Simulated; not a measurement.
# La (P6_3/mmc): test of the smearing width, by script

How much does the smearing width move the energy of La (P6_3/mmc)? A script is to give a test of the smearing width; the system is La (P6_3/mmc).

Computed with an electronic-structure code through its Python package. Level of theory: DFT PBE, plane waves, PAW.

## (1) Starting point

Symmetry: P6_3/mmc, No. 194, hexagonal system. Conventional cell: a = 3.750 Å, b = 3.750 Å, c = 6.070 Å, α = 90.00°, β = 90.00°, γ = 120.00°. La (site symmetry -6m2) is surrounded by 12 La at 3.73 to 3.75 Å.

No structure file is read: the coordinates are typed or built in the script.

## (2) Script

File smear.py:

```python
'''How the energy of La depends on the smearing.'''

import dft as az
import matplotlib.pyplot as plt

SETTINGS = {
    'xc': 'pbe',
    'kspacing': 0.22,
}


def main() -> None:
    structure = (
        az.Lattice.of((3.75, 0.0, 0.0), (-1.875, 3.247595, 0.0), (0.0, 0.0, 6.07))
        .atom('La', (1 / 3, 2 / 3, 0.25))
        .atom('La', (2 / 3, 1 / 3, 0.75))
    )

    setup = (
        structure.calculation()
        .functional(SETTINGS['xc'])
        .pseudopotentials('paw')
        .kpoints(spacing=SETTINGS['kspacing'])  # the mesh must be finer for metals
    )

    rows = []
    for value in [0.25, 0.15, 0.1, 0.05, 0.025]:
        report = setup.occupations('gaussian', width=value).run().report
        rows.append((value, report['free_energy_ev'] / len(report['lattice']['sites']), report['n_iterations'], report['n_kpoints']))

    print('  width (eV)   F/atom (eV)    iterations      k-points')
    for row in rows:
        print(f'{str(row[0]):>12s}  {row[1]:12.5f}  {row[2]:12d}  {row[3]:12d}')

    # differences from the last row
    for row in rows[:-1]:
        shift = 1000 * (row[1] - rows[-1][1])
        print(f'{row[0]}: {shift:+.2f} meV/atom' + ('  (within 2 meV)' if abs(shift) < 2 else ''))
    plt.figure(figsize=(4.5, 3))
    plt.plot([str(row[0]) for row in rows], [1000 * (row[1] - rows[-1][1]) for row in rows], 'o-')
    plt.xlabel('width (eV)')
    plt.ylabel('F - F(last) (meV/atom)')
    plt.tight_layout()
    plt.savefig('smear.png', dpi=100)


if __name__ == '__main__':
    main()
```

## (3) The calls as engine input

The engine receives this input (first run):

```yaml
crystal:
  lattice:
    - [3.75, 0.0, 0.0]
    - [-1.875, 3.247595, 0.0]
    - [0.0, 0.0, 6.07]
  atoms:
    - { symbol: La, position: [0.3333333333333333, 0.6666666666666666, 0.25] }
    - { symbol: La, position: [0.6666666666666666, 0.3333333333333333, 0.75] }
kpoints:
  mp_grid:
    kspacing: 0.22
hamiltonian:
  xc: pbe
  pseudopotentials:
    kind: paw
scf:
  occupations:
    method: gaussian
    width: 0.25
```

## (4) Running it

Run with:

```sh
> python smear.py
```

Standard output:

```text
DeckWarning: basis.ecutwfc = 420 eV, auto-derived from the records' recommended cutoffs: set by La (normal level)
  width (eV)   F/atom (eV)    iterations      k-points
        0.25   -6250.09418             6            36
        0.15   -6250.07419             6            36
         0.1   -6250.06742             6            36
        0.05   -6250.06269             6            36
       0.025   -6250.06159             6            36
0.25: -32.59 meV/atom
0.15: -12.61 meV/atom
0.1: -5.83 meV/atom
0.05: -1.11 meV/atom  (within 2 meV)
```

(Warnings from the package without file and line.)

Run time: 18 s. Hardware: 1 thread of Arm Neoverse N1, shared host; peak memory 0.42 GiB.

## (5) Inputs of later runs

The engine's inputs for some of the other runs:

Run 3, against run 1:

```diff
@@ -19 +19 @@
-    width: 0.25
+    width: 0.1
```

Run 4, against run 1:

```diff
@@ -19 +19 @@
-    width: 0.25
+    width: 0.05
```

Run 5, against run 1:

```diff
@@ -19 +19 @@
-    width: 0.25
+    width: 0.025
```

## (6) The runs side by side

From the records of these 5 runs:

```csv
run,width (eV),energy from run 5 (meV/atom),the same at zero width (meV/atom),SCF cycles,CPU time (s)
1,0.25,-32.59,-1.89,6,3.3
2,0.15,-12.61,-1.36,6,3.2
3,0.1,-5.83,-0.26,6,3.2
4,0.05,-1.11,0.19,6,3.3
5,0.025,0.00,0.00,6,3.4
```

Energies are free energies F = E - TS of the smeared occupations. 

## (7) Results

```
                              quantity           value
                         runs compared               5
       last run but one, from the last  -1.11 meV/atom
within 5 meV/atom of the last run from            0.05
```

What this shows: Going from 0.025 to 0.25 eV changes F by -32.6 meV an atom. With this scheme F falls roughly as the square of the width; the report's estimate for zero width (energy_sigma0_ev) moves by only -1.9 meV. The free energy holds a sizeable smearing term, which stands for no physical temperature. The narrowest width needs the finest mesh, so the last row is no converged reference.
